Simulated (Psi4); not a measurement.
**Li2H2S2 ((LiSH)2 ring): BHLYP/def2-TZVP**

Aim: the vertical ionisation energy of Li2H2S2 ((LiSH)2 ring) at BHLYP/def2-TZVP, from 2 runs. 

The calculation is run with Psi4 1.11.

1 further run of the same task is left out (set aside as unsound or not needed).

### Step 1. The system as given

Li2H2S2 has 6 atoms, charge 0, and is taken as a singlet. Geometry: a GFN2-xTB relaxation, a rough one for these elements and not checked as a minimum.

Bond lengths: Li1–S2 2.329 Å, S2–Li3 2.329 Å, Li1–S4 2.329 Å, Li3–S4 2.328 Å, S2–H5 1.316 Å, S4–H6 1.316 Å. Angles: Li1–S2–Li3 74.6°, S2–Li1–S4 103.2°, S2–Li3–S4 103.2°, Li1–S4–Li3 74.6°, Li1–S2–H5 116.8°, Li3–S2–H5 116.7°, Li1–S4–H6 116.8°, Li3–S4–H6 116.8°.

### Step 2. Energy and forces at BHLYP/def2-TZVP

The input, input.json:

```json
{
 "schema_name": "qcschema_input",
 "schema_version": 1,
 "molecule": {
  "schema_name": "qcschema_molecule",
  "schema_version": 2,
  "symbols": ["Li", "S", "Li", "S", "H", "H"],
  "geometry": [1.22448584, -1.40355628, -1.91852555, 3.13174862, 0.45665232, 1.5842519, -1.18869442, 1.08725393, 2.13144099, -2.98828061, -1.76279322, -0.6968932, 4.51453681, 2.48200409, 1.16650904, -4.69377734, -0.85956083, -2.26678318],
  "molecular_charge": 0,
  "molecular_multiplicity": 1,
  "fix_symmetry": "c1",
  "fix_com": true,
  "fix_orientation": true
 },
 "driver": "gradient",
 "model": {
  "method": "bhhlyp",
  "basis": "def2-TZVP"
 },
 "keywords": {
  "puream": true,
  "e_convergence": 1e-09,
  "d_convergence": 1e-08,
  "scf_type": "pk",
  "dft_radial_points": 99,
  "dft_spherical_points": 590,
  "scf_properties": ["MULLIKEN_CHARGES", "WIBERG_LOWDIN_INDICES", "MAYER_INDICES"]
 }
}
```

On the command line:

```console
psi4 --qcschema input.json -n 1 --memory 1600MB
```

stdout, cut to the lines that bear on the results:

```text
[...]
  Running in c1 symmetry.
[...]
  Nuclear repulsion =  101.033650501553538
[...]
  Multiplicity = 1
[...]
  Nalpha       = 20
  Nbeta        = 20
[...]
    Number of basis functions: 114
[...]
   @RKS iter   1:  -812.62996406992113   -4.24667e-01   5.50595e-03 ADIIS/DIIS
[...]
   @RKS iter  10:  -812.79535618538443   -1.28466e-11   3.37373e-09 DIIS
[...]
    Orbital Energies [Eh]
    ---------------------
    Doubly Occupied:
       1A    -89.982284     2A    -89.982283     3A     -8.267288
       4A     -8.267287     5A     -6.124610     6A     -6.124608
       7A     -6.120775     8A     -6.120772     9A     -6.120426
      10A     -6.120424    11A     -2.174442    12A     -2.174119
      13A     -0.764596    14A     -0.759702    15A     -0.443107
      16A     -0.418825    17A     -0.301076    18A     -0.293238
      19A     -0.292320    20A     -0.272023
[...]
  @RKS Final Energy:  -812.79535618538443
   => Energetics <=
    Nuclear Repulsion Energy =            101.0336505015535380
    One-Electron Energy =               -1324.8484300514760434
    Two-Electron Energy =                 439.7852334785628159
    DFT Exchange-Correlation Energy =     -28.7658101140247169
    Empirical Dispersion Energy =           0.0000000000000000
    VV10 Nonlocal Energy =                  0.0000000000000000
    Total Energy =                       -812.7953561853845486
[...]
 Multipole Moments:
 ------------------------------------------------------------------------------------
     Multipole            Electronic (a.u.)      Nuclear  (a.u.)        Total (a.u.)
 ------------------------------------------------------------------------------------
 L = 1.  Multiply by 2.5417464519 to convert [e a0] to [Debye]
 Dipole X            :         -2.3222334            2.2236219           -0.0986115
 Dipole Y            :         21.1277652          -20.2247182            0.9030470
 Dipole Z            :        -14.3508987           13.7362114           -0.6146873
 Magnitude           :                                                    1.0968403
[...]
  Mulliken Charges: (a.u.)
   Center  Symbol    Alpha    Beta     Spin     Total
       1    LI     1.15234  1.15234  0.00000  0.69531
       2     S     8.41423  8.41423  0.00000 -0.82845
       3    LI     1.15237  1.15237  0.00000  0.69526
       4     S     8.41424  8.41424  0.00000 -0.82848
       5     H     0.43341  0.43341  0.00000  0.13318
       6     H     0.43341  0.43341  0.00000  0.13318
   Total alpha = 20.00000, Total beta = 20.00000, Total charge = -0.00000
  Mayer Bond Indices:
[...]
  -Total Gradient:
     Atom            X                  Y                   Z
    ------   -----------------  -----------------  -----------------
       1        0.002641998751    -0.003609544180    -0.003558897157
       2        0.005369933848     0.008875842110    -0.002258850051
       3       -0.002407276487     0.001603866863     0.004891932645
       4       -0.006816253761     0.004446703744    -0.006776959722
       5       -0.001864415088    -0.006553862007     0.002933382232
       6        0.003074176201    -0.004746177176     0.004757971539
[...]
```

The result, in JSON:

```text
{
 "driver": "gradient",
 "model": {
  "method": "bhhlyp",
  "basis": "def2-TZVP"
 },
 "success": true,
 "return_result": [0.0026419987507614357, -0.003609544180256512, -0.0035588971568041774, 0.0053699338475477615, 0.008875842110246598, -0.002258850050794528, -0.0024072764870976624, 0.0016038668632860006, 0.004891932644675004, -0.006816253761052521, 0.00444670374396075, -0.006776959722184131, -0.0018644150882437677, -0.00655386200713548, 0.002933382231783084, 0.003074176200671519, -0.0047461771755196724, 0.004757971539269601],
 "properties": {
  "calcinfo_nbasis": 114,
  "calcinfo_nmo": 114,
  "calcinfo_nalpha": 20,
  "calcinfo_nbeta": 20,
  "calcinfo_natom": 6,
  "nuclear_repulsion_energy": 101.03365050155354,
  "return_energy": -812.7953561853844,
  "return_gradient": [0.0026419987507614357, -0.003609544180256512, -0.0035588971568041774, 0.0053699338475477615, 0.008875842110246598, -0.002258850050794528, -0.0024072764870976624, 0.0016038668632860006, 0.004891932644675004, -0.006816253761052521, 0.00444670374396075, -0.006776959722184131, -0.0018644150882437677, -0.00655386200713548, 0.002933382231783084, 0.003074176200671519, -0.0047461771755196724, 0.004757971539269601],
  "scf_one_electron_energy": -1324.848430051476,
  "scf_two_electron_energy": 439.7852334785628,
  "scf_xc_energy": -28.765810114024717,
  "scf_dipole_moment": [-0.0986114929048556, 0.9030470453101884, -0.6146873097449514],
  "scf_total_energy": -812.7953561853844,
  "scf_total_gradient": [0.0026419987507614357, -0.003609544180256512, -0.0035588971568041774, 0.0053699338475477615, 0.008875842110246598, -0.002258850050794528, -0.0024072764870976624, 0.0016038668632860006, 0.004891932644675004, -0.006816253761052521, 0.00444670374396075, -0.006776959722184131, -0.0018644150882437677, -0.00655386200713548, 0.002933382231783084, 0.003074176200671519, -0.0047461771755196724, 0.004757971539269601],
  "scf_iterations": 10
 }
}
```

Run time: 14 s. Hardware: 1 thread of Intel Xeon 6975P-C (Granite Rapids), shared host; peak memory 0.66 GiB.

### Step 3. The doublet cation, same level

The input, h2li2s2.py:

```python
import psi4

psi4.set_memory(1600000000)
psi4.set_num_threads(1)
psi4.core.set_output_file('psi4.out', False)

m = psi4.geometry("""
1 2
Li     1.22448584    -1.40355628    -1.91852555
S      3.13174862     0.45665232     1.58425190
Li    -1.18869442     1.08725393     2.13144099
S     -2.98828061    -1.76279322    -0.69689320
H      4.51453681     2.48200409     1.16650904
H     -4.69377734    -0.85956083    -2.26678318
units au
symmetry c1
no_reorient
no_com
""")

psi4.set_options({
    'basis': 'def2-TZVP',
    'reference': 'uks',
    'puream': True,
    'e_convergence': 1e-09,
    'd_convergence': 1e-08,
    'scf_type': 'pk',
    'dft_radial_points': 99,
    'dft_spherical_points': 590,
    'maxiter': 200,
})

result, w = psi4.gradient("bhhlyp", return_wfn=True)
psi4.oeprop(w, "LOWDIN_CHARGES", "DIPOLE", "WIBERG_LOWDIN_INDICES", title="BHHLYP")
print('gradient / Eh bohr^-1')
print(result.np.round(6))
print(f'energy = {w.energy():.10f} Eh')
```

On the command line:

```console
python h2li2s2.py
```

psi4.out, cut to the lines that bear on the results:

```text
[...]
  Running in c1 symmetry.
[...]
  Nuclear repulsion =  101.033650501553538
[...]
  Multiplicity = 2
[...]
  Nalpha       = 20
  Nbeta        = 19
[...]
    Number of basis functions: 114
[...]
   @UKS iter   1:  -812.41327093430721   -2.07974e-01   4.12964e-03 ADIIS/DIIS
[...]
   @UKS iter  13:  -812.48444496629850   -1.31877e-11   7.38730e-09 DIIS
[...]
   @S^2 Observed:                7.681323756E-01
[...]
  @UKS Final Energy:  -812.48444496629850
   => Energetics <=
    Nuclear Repulsion Energy =            101.0336505015535380
    One-Electron Energy =               -1315.4876618638281798
    Two-Electron Energy =                 430.5830656198074280
    DFT Exchange-Correlation Energy =     -28.6134992238311696
    Empirical Dispersion Energy =           0.0000000000000000
    VV10 Nonlocal Energy =                  0.0000000000000000
    Total Energy =                       -812.4844449662983834
[...]
  -Total Gradient:
     Atom            X                  Y                   Z
    ------   -----------------  -----------------  -----------------
       1       -0.007013181905     0.008031005455     0.010996505603
       2        0.011156515842     0.011112620019    -0.000184761715
       3        0.006818963681    -0.006245455301    -0.012244200806
       4       -0.012621117047     0.002489495184    -0.009030792088
       5       -0.003279886510    -0.009182185445     0.003700338816
       6        0.004936893258    -0.006188871039     0.006751637867
[...]
 Multipole Moments:
 ------------------------------------------------------------------------------------
     Multipole            Electronic (a.u.)      Nuclear  (a.u.)        Total (a.u.)
 ------------------------------------------------------------------------------------
 L = 1.  Multiply by 2.5417464519 to convert [e a0] to [Debye]
 Dipole X            :         -2.2634526            2.2236219           -0.0398307
 Dipole Y            :         20.5861026          -20.2247182            0.3613844
 Dipole Z            :        -13.9833012           13.7362114           -0.2470898
 Magnitude           :                                                    0.4395891
[...]
```

The script printed:

```text
gradient / Eh bohr^-1
[[-0.007013  0.008031  0.010997]
 [ 0.011157  0.011113 -0.000185]
 [ 0.006819 -0.006245 -0.012244]
 [-0.012621  0.002489 -0.009031]
 [-0.00328  -0.009182  0.0037  ]
 [ 0.004937 -0.006189  0.006752]]
energy = -812.4844449663 Eh
```

Wall time 22 s (1 thread of Intel Xeon 6975P-C (Granite Rapids), shared host); peak memory 0.66 GiB.

### Step 4. Results

Level: BHLYP/def2-TZVP.

| quantity | value |
| --- | --- |
| singlet Li2H2S2: total energy | -812.79536 Eh |
| singlet Li2H2S2: dipole moment | 2.79 D |
| singlet Li2H2S2: HOMO energy | -7.40 eV |
| singlet Li2H2S2: LUMO energy | -0.42 eV |
| singlet Li2H2S2: HOMO–LUMO gap | 6.98 eV |
| singlet Li2H2S2: largest force on an atom | 0.546 eV/Å |
| doublet cation: total energy | -812.48444 Eh |
| doublet cation: HOMO energy (highest over α and β) | -12.53 eV |
| doublet cation: LUMO energy (lowest over α and β) | -9.55 eV |
| doublet cation: ⟨S²⟩ | 0.768 |
| doublet cation: largest force on an atom | 0.810 eV/Å |
| vertical ionisation energy (to the doublet cation) | 8.460 eV |

The vertical ionisation energy comes to 8.46 eV (816 kJ/mol). The largest force (singlet Li2H2S2) is 0.55 eV/Å: the shape isn't a stationary point for this species at this level. The negative HOMO energy of the first species, 7.40 eV, lies 1.06 eV below that difference. Mulliken charges (singlet Li2H2S2) run from -0.83 on S4 to +0.70 on Li1.
